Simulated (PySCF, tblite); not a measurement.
**C3H10BFSi, a cluster of ions as drawn: infrared bands, interaction energy, NMR shifts and K edges**

Wanted: the infrared bands, interaction energy, NMR shifts and K edges for `C=C[SiH+]CF` with `[BH4-]`.

Programs: tblite 0.8.0 and PySCF 2.14.0. All values are calculated, for the isolated system unless a continuum is named. Atoms count from 0, parts from 1.

## Step 1: The system as given

16 atoms, charge 0, multiplicity 1; geometry: rigid parts in contact. Parts: 1 = atoms 0–10, `C=C[SiH+]CF`, charge 1; 2 = atoms 11–15, `[BH4-]`, charge -1.

## Step 2: Docking the parts with GFN2-xTB

The job: settings as JSON, then the geometry in Å.

```
{"job": {"kind": "dock", "xc": "GFN2-xTB", "basis": "xTB"}, "charge": 0, "multiplicity": 1, "parts": [{"atoms": "0-10", "charge": 1, "multiplicity": 1}, {"atoms": "11-15", "charge": -1, "multiplicity": 1}]}
C      1.839528    -0.116816     0.642226
C      1.273322     0.690327    -0.266083
Si    -0.517412     0.650467    -0.761524
C     -1.751416    -0.580201     0.031436
F     -1.076696    -1.342622     0.950898
H      2.890742    -0.030400     0.873796
H      1.299365    -0.878557     1.183235
H      1.895611     1.432816    -0.764757
H     -1.087911     1.534809    -1.765094
H     -2.194515    -1.276843    -0.693927
H     -2.570617    -0.082978     0.569794
B     -4.453143    -0.554319    -1.222668
H     -5.584345    -0.554777    -1.702005
H     -4.282066     0.476585    -0.576617
H     -4.320817    -1.527388    -0.484325
H     -3.625244    -0.612655    -2.128703
```

With the program's defaults for keys left out, this is: GFN2-xTB search for minima from random contacts, gas phase.

Started as:

```console
$ OMP_NUM_THREADS=1 python cluster_run.py task.json out
```

One launch serves the whole session: the jobs run in the order shown.

Output:

```text
step      E/eV     max force
  0    -518.18957    0.557
  1    -518.21069    0.462
  2    -518.23901    0.598
  3    -518.25041    0.429
  4    -518.26271    0.291
  5    -518.26907    0.250
  6    -518.27778    0.281
  7    -518.28277    0.203
  8    -518.28678    0.148
  9    -518.28977    0.163
 10    -518.29331    0.212
 11    -518.29631    0.177
 12    -518.29866    0.134
 13    -518.30075    0.143
 14    -518.30329    0.152
 15    -518.30614    0.146
 16    -518.30878    0.129
 17    -518.31111    0.156
 18    -518.31383    0.166
 19    -518.31797    0.186
 20    -518.32440    0.215
 21    -518.33220    0.233
 22    -518.33796    0.169
 23    -518.34112    0.140
 24    -518.34402    0.177
 25    -518.34745    0.154
 26    -518.35054    0.148
 27    -518.35324    0.128
 28    -518.35645    0.158
 29    -518.36133    0.248
 30    -518.36825    0.275
 31    -518.37628    0.266
 32    -518.38379    0.225
 33    -518.39076    0.199
 34    -518.38896    0.405
 35    -518.40132    0.311
 36    -518.40826    0.214
 37    -518.41888    0.167
 38    -518.42765    0.301
 39    -518.43428    0.231
 40    -518.43974    0.189
 41    -518.45054    0.230
 42    -518.45716    0.279
 43    -518.47117    0.349
 44    -518.48522    0.370
 45    -518.49890    0.293
 46    -518.51207    0.319
 47    -518.53263    0.365
 48    -518.58071    0.523
 49    -518.62385    0.899
 50    -518.65634    1.213
 51    -518.69787    1.112
 52    -518.75813    1.159
 53    -518.84319    1.446
 54    -519.01448    1.635
 55    -519.19198    1.495
 56    -519.34595    1.324
 57    -519.72620    1.774
 58    -519.96499    1.183
 59    -520.06303    1.155
 60    -520.16900    0.968
 61    -520.25486    0.811
 62    -520.33772    0.928
 63    -520.41548    0.798
 64    -520.48565    0.733
 65    -520.52531    0.522
 66    -520.57235    0.535
 67    -520.60349    0.478
 68    -520.62782    0.435
 69    -520.65236    0.483
 70    -520.67916    0.450
 71    -520.70380    0.450
 72    -520.72341    0.317
 73    -520.73587    0.313
 74    -520.74380    0.261
 75    -520.75041    0.207
 76    -520.75501    0.198
 77    -520.75770    0.160
 78    -520.75950    0.086
 79    -520.76045    0.084
 80    -520.76139    0.081
 81    -520.76249    0.086
 82    -520.76344    0.087
 83    -520.76426    0.086
 84    -520.76497    0.080
 85    -520.76561    0.067
 86    -520.76608    0.046
 87    -520.76639    0.045
 88    -520.76668    0.045
 89    -520.76705    0.047
 90    -520.76754    0.051
 91    -520.76819    0.053
 92    -520.76897    0.063
 93    -520.76978    0.066
 94    -520.77044    0.064
 95    -520.77086    0.044
 96    -520.77112    0.029
 97    -520.77131    0.027
 98    -520.77151    0.025
 99    -520.77172    0.029
100    -520.77194    0.032
101    -520.77219    0.036
102    -520.77248    0.042
103    -520.77273    0.035
104    -520.77293    0.032
105    -520.77307    0.032
106    -520.77322    0.033
107    -520.77345    0.042
108    -520.77376    0.044
109    -520.77408    0.043
110    -520.77434    0.042
111    -520.77453    0.035
112    -520.77468    0.028
113    -520.77484    0.030
114    -520.77504    0.037
115    -520.77530    0.043
116    -520.77562    0.053
117    -520.77601    0.060
118    -520.77651    0.054
119    -520.77708    0.061
120    -520.77767    0.067
121    -520.77815    0.055
122    -520.77858    0.053
123    -520.77897    0.054
124    -520.77952    0.073
125    -520.77998    0.065
126    -520.78030    0.037
127    -520.78044    0.037
128    -520.78054    0.028
129    -520.78063    0.031
130    -520.78073    0.025
131    -520.78081    0.017
132    -520.78086    0.024
133    -520.78091    0.022
134    -520.78099    0.025
135    -520.78109    0.026
136    -520.78120    0.030
137    -520.78134    0.037
138    -520.78153    0.041
139    -520.78185    0.049
140    -520.78234    0.061
141    -520.78296    0.072
142    -520.78365    0.073
143    -520.78432    0.059
144    -520.78507    0.097
145    -520.78584    0.089
146    -520.78635    0.118
147    -520.78622    0.087
148    -520.78708    0.029
149    -520.78723    0.034
150    -520.78762    0.039
151    -520.78796    0.043
152    -520.78849    0.049
153    -520.78902    0.076
154    -520.78973    0.077
155    -520.79072    0.098
156    -520.79237    0.102
157    -520.79412    0.114
158    -520.79558    0.220
159    -520.79726    0.095
160    -520.79815    0.059
161    -520.79871    0.065
162    -520.79930    0.094
163    -520.80009    0.069
164    -520.80104    0.084
165    -520.80148    0.069
166    -520.80188    0.059
167    -520.80239    0.041
168    -520.80271    0.063
169    -520.80305    0.062
170    -520.80334    0.048
171    -520.80360    0.036
172    -520.80385    0.054
173    -520.80415    0.060
174    -520.80457    0.062
175    -520.80523    0.052
176    -520.80607    0.068
177    -520.80712    0.061
178    -520.80816    0.093
179    -520.80821    0.126
180    -520.80922    0.055
181    -520.80952    0.072
182    -520.81009    0.067
183    -520.81059    0.063
184    -520.81116    0.065
185    -520.81197    0.062
186    -520.81335    0.073
187    -520.81493    0.085
188    -520.81628    0.086
189    -520.81738    0.078
190    -520.81854    0.084
191    -520.81963    0.072
192    -520.82060    0.071
193    -520.82144    0.097
194    -520.82236    0.105
195    -520.82338    0.106
196    -520.82479    0.083
197    -520.82607    0.087
198    -520.82748    0.128
199    -520.82927    0.119
200    -520.83189    0.116
201    -520.83189    0.116
202    -520.84537    0.075
203    -520.85261    0.148
204    -520.85676    0.110
205    -520.85692    0.230
206    -520.85912    0.116
207    -520.85960    0.129
208    -520.86055    0.115
209    -520.85952    0.229
210    -520.86074    0.110
211    -520.86028    0.165
212    -520.86196    0.035
213    -520.86205    0.027
214    -520.86216    0.019
215    -520.86219    0.022
216    -520.86222    0.007

distinct minima (kcal/mol above the lowest): 0.00 0.28
binding energy -159.776 kcal/mol
```

Step by step:

```tsv
step	energy from step 0 (eV)	largest force (eV/Å)
0	0.0000	0.5564
9	-0.1002	0.1631
18	-0.1243	0.1663
27	-0.1637	0.1282
36	-0.2187	0.2144
45	-0.3093	0.2930
54	-0.8249	1.6352
63	-2.2259	0.7977
72	-2.5338	0.3172
81	-2.5729	0.0864
90	-2.5780	0.0506
99	-2.5821	0.0296
108	-2.5842	0.0437
117	-2.5864	0.0597
126	-2.5907	0.0367
135	-2.5915	0.0269
144	-2.5955	0.0973
153	-2.5995	0.0768
162	-2.6097	0.0937
171	-2.6140	0.0353
180	-2.6196	0.0545
189	-2.6278	0.0785
198	-2.6379	0.1288
207	-2.6700	0.1295
216	-2.6726	0.0073
```

Distances of close pairs at the start and the end, largest changes first:

```tsv
bond	before (Å)	after (Å)	change (Å)
Si2–H15	3.623	1.493	-2.130
B11–H15	1.229	1.726	+0.497
B11–H14	1.229	1.169	-0.060
B11–H12	1.229	1.171	-0.058
B11–H13	1.229	1.171	-0.058
C1–Si2	1.858	1.882	+0.024
Si2–H8	1.454	1.471	+0.016
C0–C1	1.341	1.327	-0.014
```

Bonds of the start that broke: B11–H15.

Bonds that formed: Si2–H15.

Contacts between the parts in the structure taken on (a selection, picked against the atoms' radii; other short pairs can be missing):

```tsv
atoms	distance (Å)	kind (by distance and angle)	angle (°)
Si2···H15	1.49	bonding distance	–
```

Minima and a leading contact of each: 0.00 kcal/mol, Si2···H15 1.49 Å (bond); 0.28 kcal/mol, Si2···H13 1.49 Å (bond).

## Step 3: Harmonic vibrations: GFN2-xTB

The job: settings as JSON, then the geometry in Å.

```
{"job": {"kind": "ir", "xc": "GFN2-xTB", "basis": "xTB"}, "charge": 0, "multiplicity": 1, "parts": [{"atoms": "0-10", "charge": 1, "multiplicity": 1}, {"atoms": "11-15", "charge": -1, "multiplicity": 1}]}
C      1.162398    -0.415120    -0.354499
C      0.234448     0.415597    -0.811670
Si    -1.512426     0.587015    -0.131610
C     -1.666989    -0.307576     1.564231
F     -1.361677    -1.648093     1.436368
H      2.144451    -0.482666    -0.797898
H      0.980702    -1.071450     0.480358
H      0.480937     1.040474    -1.663205
H     -1.843503     1.997389     0.121621
H     -2.682215    -0.262763     1.966296
H     -0.980958     0.091020     2.316728
B     -3.619769    -0.640310    -2.228354
H     -3.054591    -0.231460    -3.168393
H     -4.543157    -0.044087    -1.825392
H     -3.507954    -1.769986    -1.948940
H     -2.495444    -0.030863    -1.069544
```

With the program's defaults for keys left out, this is: GFN2-xTB harmonic vibrations, gas phase.

Output:

```text
mode    cm-1     km/mol
  1      16.3      0.03
  2      35.3      0.67
  3      38.2      1.52
  4      62.0      2.28
  5      86.6      3.76
  6     118.9     15.82
  7     144.0     20.77
  8     245.9      8.85
  9     338.8      3.44
 10     393.9     10.86
 11     442.7     19.37
 12     501.6     23.08
 13     583.8     92.22
 14     618.9     52.88
 15     658.1     14.43
 16     735.1     88.32
 17     762.5     71.06
 18     834.3    161.19
 19     844.4    229.69
 20     915.7    548.26
 21     928.4      8.77
 22    1010.8     13.43
 23    1022.2     12.65
 24    1031.6     44.48
 25    1176.2     32.65
 26    1179.8     35.90
 27    1205.7     19.88
 28    1271.8      2.93
 29    1277.7      1.14
 30    1418.7      4.62
 31    1444.7      2.01
 32    1655.3     21.68
 33    2005.7   1022.16
 34    2213.7    298.26
 35    2616.4     14.77
 36    2660.0    152.00
 37    2673.1    138.81
 38    2949.0     38.24
 39    2958.9     19.76
 40    3020.1     29.83
 41    3079.2     29.08
 42    3118.2     20.25
```

The strongest bands and the atoms that carry them:

```tsv
cm⁻¹	km/mol	atoms
834	161.2	H15 60 %
844	229.7	H15 62 %, H8 15 %
916	548.3	H12 30 %, H13 30 %, H14 22 %, B11 13 %
2006	1022.2	H15 95 %
2214	298.3	H8 97 %
2660	152.0	H12 45 %, H13 44 %, B11 11 %
```

Strongest bands of the parts alone (cm⁻¹, km/mol): part 1: 557 (62), 808 (131), 2370 (73); part 2: 2038 (773), 2038 (773), 2038 (774).

On forming the cluster at 298.15 K and 1 atm (harmonic, kcal/mol): zero-point energy +2.90, all enthalpy terms beyond the electronic energy +2.96, −TΔS +7.69.

## Step 4: Counterpoise and decomposition: PBE0-D3(BJ)/def2-SVPD

Same as in step 3 but for these lines:

```diff
@@ -1,2 +1,2 @@
-{"job": {"kind": "ir", "xc": "GFN2-xTB", "basis": "xTB"}, "charge": 0, "multiplicity": 1, "parts": [{"atoms": "0-10", "charge": 1, "multiplicity": 1}, {"atoms": "11-15", "charge": -1, "multiplicity": 1}]}
+{"job": {"kind": "inter", "xc": "PBE0", "basis": "def2-SVPD", "disp": "d3bj", "pairs": false}, "charge": 0, "multiplicity": 1, "parts": [{"atoms": "0-10", "charge": 1, "multiplicity": 1}, {"atoms": "11-15", "charge": -1, "multiplicity": 1}]}
 C      1.162398    -0.415120    -0.354499
```

With the program's defaults for keys left out, this is: PBE0-D3(BJ)/def2-SVPD interaction energy, counterpoise and uncorrected, gas phase.

Output:

```text
part 1, own basis, geometry of the cluster
coarse grid: 9688 points
cycle   1  E = -506.1349039087  dE =  6.145e-01  |g| = 5.188e-01  |ddm| = 4.146e+00
cycle   2  E = -505.9047609272  dE =  2.301e-01  |g| = 1.030e+00  |ddm| = 1.951e+00
cycle   3  E = -506.2072426655  dE = -3.025e-01  |g| = 1.254e-01  |ddm| = 1.379e+00
cycle   4  E = -506.2116708533  dE = -4.428e-03  |g| = 6.223e-02  |ddm| = 2.307e-01
cycle   5  E = -506.2125285033  dE = -8.577e-04  |g| = 1.425e-02  |ddm| = 7.618e-02
cycle   6  E = -506.2125721385  dE = -4.364e-05  |g| = 5.488e-03  |ddm| = 2.456e-02
cycle   7  E = -506.2125808138  dE = -8.675e-06  |g| = 1.758e-03  |ddm| = 8.773e-03
final grid: 89392 points
cycle   8  E = -506.2797592579  dE = -2.050e-05  |g| = 6.887e-03  |ddm| = 6.402e-02
cycle   9  E = -506.2797457941  dE =  1.346e-05  |g| = 9.946e-03  |ddm| = 1.739e-02
cycle  10  E = -506.2797713305  dE = -2.554e-05  |g| = 1.027e-03  |ddm| = 1.132e-02
cycle  11  E = -506.2797716460  dE = -3.155e-07  |g| = 3.157e-04  |ddm| = 1.782e-03
cycle  12  E = -506.2797716705  dE = -2.455e-08  |g| = 9.172e-05  |ddm| = 3.759e-04
cycle  13  E = -506.2797716722  dE = -1.679e-09  |g| = 3.609e-05  |ddm| = 1.269e-04
cycle  14  E = -506.2797716726  dE = -4.061e-10  |g| = 9.318e-06  |ddm| = 7.654e-05
converged SCF energy = -506.2797716726

part 2, own basis, geometry of the cluster
coarse grid: 3568 points
cycle   1  E = -27.0786645982  dE = -2.825e-01  |g| = 3.449e-01  |ddm| = 2.000e+00
cycle   2  E = -27.0855572907  dE = -6.893e-03  |g| = 3.436e-01  |ddm| = 1.429e+00
cycle   3  E = -27.1358876463  dE = -5.033e-02  |g| = 1.955e-02  |ddm| = 6.840e-01
cycle   4  E = -27.1360640739  dE = -1.764e-04  |g| = 8.070e-03  |ddm| = 4.666e-02
cycle   5  E = -27.1360971882  dE = -3.311e-05  |g| = 3.574e-04  |ddm| = 1.767e-02
cycle   6  E = -27.1360972451  dE = -5.691e-08  |g| = 2.161e-05  |ddm| = 1.587e-03
final grid: 32696 points
cycle   7  E = -27.1420323415  dE = -1.337e-05  |g| = 2.548e-03  |ddm| = 5.686e-02
cycle   8  E = -27.1420321431  dE =  1.984e-07  |g| = 2.513e-03  |ddm| = 8.758e-03
cycle   9  E = -27.1420346453  dE = -2.502e-06  |g| = 1.695e-04  |ddm| = 4.392e-03
cycle  10  E = -27.1420346606  dE = -1.532e-08  |g| = 2.329e-05  |ddm| = 3.743e-04
cycle  11  E = -27.1420346609  dE = -2.835e-10  |g| = 5.050e-06  |ddm| = 7.535e-05
converged SCF energy = -27.1420346609

part 1, own basis, relaxed alone
coarse grid: 9688 points
cycle   1  E = -506.1860689992  dE =  5.745e-01  |g| = 4.933e-01  |ddm| = 4.134e+00
cycle   2  E = -506.0969321703  dE =  8.914e-02  |g| = 8.005e-01  |ddm| = 1.628e+00
cycle   3  E = -506.2486196869  dE = -1.517e-01  |g| = 7.147e-02  |ddm| = 9.432e-01
cycle   4  E = -506.2497290315  dE = -1.109e-03  |g| = 3.206e-02  |ddm| = 1.487e-01
cycle   5  E = -506.2499526129  dE = -2.236e-04  |g| = 1.317e-02  |ddm| = 4.847e-02
cycle   6  E = -506.2499990026  dE = -4.639e-05  |g| = 2.764e-03  |ddm| = 1.982e-02
cycle   7  E = -506.2500010191  dE = -2.016e-06  |g| = 6.511e-04  |ddm| = 4.169e-03
final grid: 89392 points
cycle   8  E = -506.3168454749  dE = -1.803e-05  |g| = 6.521e-03  |ddm| = 6.033e-02
cycle   9  E = -506.3168386009  dE =  6.874e-06  |g| = 8.485e-03  |ddm| = 1.631e-02
cycle  10  E = -506.3168562799  dE = -1.768e-05  |g| = 7.894e-04  |ddm| = 9.497e-03
cycle  11  E = -506.3168564225  dE = -1.426e-07  |g| = 2.358e-04  |ddm| = 1.162e-03
cycle  12  E = -506.3168564355  dE = -1.297e-08  |g| = 7.230e-05  |ddm| = 3.043e-04
cycle  13  E = -506.3168564365  dE = -1.043e-09  |g| = 2.524e-05  |ddm| = 1.018e-04
cycle  14  E = -506.3168564367  dE = -1.768e-10  |g| = 5.289e-06  |ddm| = 5.036e-05
converged SCF energy = -506.3168564367

part 2, own basis, relaxed alone
coarse grid: 3568 points
cycle   1  E = -27.1088121467  dE = -2.537e-01  |g| = 3.943e-01  |ddm| = 1.978e+00
cycle   2  E = -27.1167676551  dE = -7.956e-03  |g| = 3.934e-01  |ddm| = 1.638e+00
cycle   3  E = -27.1795906254  dE = -6.282e-02  |g| = 2.307e-03  |ddm| = 8.186e-01
cycle   4  E = -27.1795937409  dE = -3.115e-06  |g| = 3.633e-04  |ddm| = 1.464e-02
final grid: 32696 points
cycle   5  E = -27.1860140970  dE = -8.933e-06  |g| = 2.035e-03  |ddm| = 4.769e-02
cycle   6  E = -27.1860142014  dE = -1.044e-07  |g| = 1.891e-03  |ddm| = 7.677e-03
cycle   7  E = -27.1860155116  dE = -1.310e-06  |g| = 5.950e-05  |ddm| = 3.800e-03
cycle   8  E = -27.1860155132  dE = -1.592e-09  |g| = 5.140e-06  |ddm| = 1.835e-04
cycle   9  E = -27.1860155132  dE = -1.268e-11  |g| = 1.662e-06  |ddm| = 1.927e-05
converged SCF energy = -27.1860155132

cluster
final grid: 122088 points
cycle   1  E = -533.7299073582  dE = -1.998e-01  |g| = 2.796e-01  |ddm| = 2.287e+00
cycle   2  E = -533.7391365655  dE = -9.229e-03  |g| = 2.582e-01  |ddm| = 1.083e+00
cycle   3  E = -533.7644809623  dE = -2.534e-02  |g| = 3.223e-02  |ddm| = 5.662e-01
cycle   4  E = -533.7645968154  dE = -1.159e-04  |g| = 2.445e-02  |ddm| = 6.954e-02
cycle   5  E = -533.7647431220  dE = -1.463e-04  |g| = 5.280e-03  |ddm| = 3.362e-02
cycle   6  E = -533.7647502419  dE = -7.120e-06  |g| = 1.884e-03  |ddm| = 9.099e-03
cycle   7  E = -533.7647510362  dE = -7.943e-07  |g| = 4.666e-04  |ddm| = 2.279e-03
cycle   8  E = -533.7647510844  dE = -4.825e-08  |g| = 1.193e-04  |ddm| = 8.038e-04
cycle   9  E = -533.7647510880  dE = -3.527e-09  |g| = 2.591e-05  |ddm| = 1.905e-04
cycle  10  E = -533.7647510881  dE = -1.771e-10  |g| = 5.514e-06  |ddm| = 5.151e-05
converged SCF energy = -533.7647510881

part 1 in the basis of the cluster
final grid: 122088 points
cycle   1  E = -506.2808634675  dE = -1.095e-03  |g| = 2.520e-03  |ddm| = 1.274e+00
cycle   2  E = -506.2808648406  dE = -1.373e-06  |g| = 7.663e-04  |ddm| = 4.955e-02
cycle   3  E = -506.2808647900  dE =  5.062e-08  |g| = 8.709e-04  |ddm| = 3.676e-03
cycle   4  E = -506.2808649961  dE = -2.062e-07  |g| = 1.185e-04  |ddm| = 1.154e-03
cycle   5  E = -506.2808649998  dE = -3.646e-09  |g| = 3.879e-05  |ddm| = 2.411e-04
cycle   6  E = -506.2808650002  dE = -4.009e-10  |g| = 1.028e-05  |ddm| = 8.666e-05
converged SCF energy = -506.2808650002

part 2 in the basis of the cluster
final grid: 122088 points
cycle   1  E = -27.1453658140  dE = -3.358e-03  |g| = 1.091e-02  |ddm| = 1.121e+00
cycle   2  E = -27.1454730756  dE = -1.073e-04  |g| = 4.848e-03  |ddm| = 1.461e-01
cycle   3  E = -27.1454842902  dE = -1.121e-05  |g| = 2.472e-03  |ddm| = 4.536e-02
cycle   4  E = -27.1454869452  dE = -2.655e-06  |g| = 5.422e-04  |ddm| = 1.211e-02
cycle   5  E = -27.1454871103  dE = -1.650e-07  |g| = 4.253e-05  |ddm| = 2.426e-03
cycle   6  E = -27.1454871118  dE = -1.558e-09  |g| = 8.093e-06  |ddm| = 6.551e-04
cycle   7  E = -27.1454871119  dE = -4.084e-11  |g| = 5.409e-07  |ddm| = 1.029e-04
converged SCF energy = -27.1454871119

Interaction energy (kcal/mol)
  counterpoise     -213.514
  uncorrected      -216.384
  dispersion part    -1.165
  deformation        50.601
  binding          -162.913

Decomposition of the uncorrected value (kcal/mol)
  electrostatic    -192.072
  Pauli             124.100
  orbital          -147.247
  dispersion         -1.165

Charge of each part in the cluster: 0.578 -0.578
```

It took 90 s on 1 thread of Intel Xeon Platinum 8259CL at 2.50GHz, shared host; peak memory 0.64 GiB.

Contacts at this geometry (a selection, picked against the atoms' radii; other short pairs can be missing):

```tsv
atoms	distance (Å)	kind (by distance and angle)	angle (°)
Si2···H15	1.49	bonding distance	–
```

The decomposition goes in steps from the parts' own densities: electrostatics between them unchanged, then the rise on making their orbitals orthogonal (called Pauli here; it holds the exchange-correlation between the parts too, so it can be small or negative at long range), then orbital relaxation, then the dispersion term. Charges of the parts share the cluster's density out in proportion to the parts' own densities.

The SCF energies in the log hold no dispersion term; the tabulated energies do.

The parts:

```tsv
part	SMILES	deformation (kcal/mol)	HOMO alone (eV)	charge in the cluster (e)
1	C=C[SiH+]CF	23.12	-14.02	0.578
2	[BH4-]	27.48	-1.83	-0.578
```

At this geometry H15 has moved to Si2 of another part (1.49 Å), so this energy is mostly that of cutting a chemical bond between strained fragments, not an intermolecular interaction.

[end of part 1 of 3]
